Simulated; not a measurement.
# LuAs: the cost of one run

Program: an electronic-structure code. Level of theory: reference: DFT PBEsol, plane waves, PAW, scalar-relativistic, no spin polarisation. These are calculated values, not measurements.

## 1. The structure to begin with

Symmetry: Fm-3m, No. 225, cubic system. The conventional cell has a = 5.725 Å, b = 5.725 Å, c = 5.725 Å, α = 90.00°, β = 90.00°, γ = 90.00°. Around Lu (site symmetry m-3m) lie 6 As at 2.86 Å. Around As (site symmetry m-3m) lie 6 Lu at 2.86 Å.

As a file:

```xyz
2
Lattice="0.0000 2.8624 2.8624 2.8624 0.0000 2.8624 2.8624 2.8624 0.0000" Properties=species:S:1:pos:R:3 pbc="T T T"
Lu    0.0000    0.0000    0.0000
As    2.8624    2.8624    2.8624
```

## 2. Reference

The input, input.yaml:

```yaml
crystal:
  lattice:
    - [0.0, 2.862438, 2.862438]
    - [2.862438, 0.0, 2.862438]
    - [2.862438, 2.862438, 0.0]
  atoms:
    - { symbol: Lu, position: [0.0, 0.0, 0.0] }
    - { symbol: As, position: [0.5, 0.5, 0.5] }
  symmetry: { tolerance: 0.0003 }
kpoints:
  mp_grid: { grid: [5, 5, 5], shift: [0, 0, 0] }
magnetization:
  spin_polarized: false
scf:
  occupations: { method: fermi_dirac, width: 0.0172 }
hamiltonian:
  pseudopotentials: { kind: paw }
  xc: pbesol
basis:
  ecutwfc: 420
output:
  forces: true
  stress: true
  eigenvalues: true
```

Started as:

```console
dft run input.yaml --threads 1 --pin off --max-ram 2560MiB --backend cpu --events-out ev --progress --plain --runs-dir out
```

Q: Estimate wall time and peak memory on 1 thread of Arm Neoverse N1, shared host.

About 1.9 s, with a peak of 0.3 GiB.
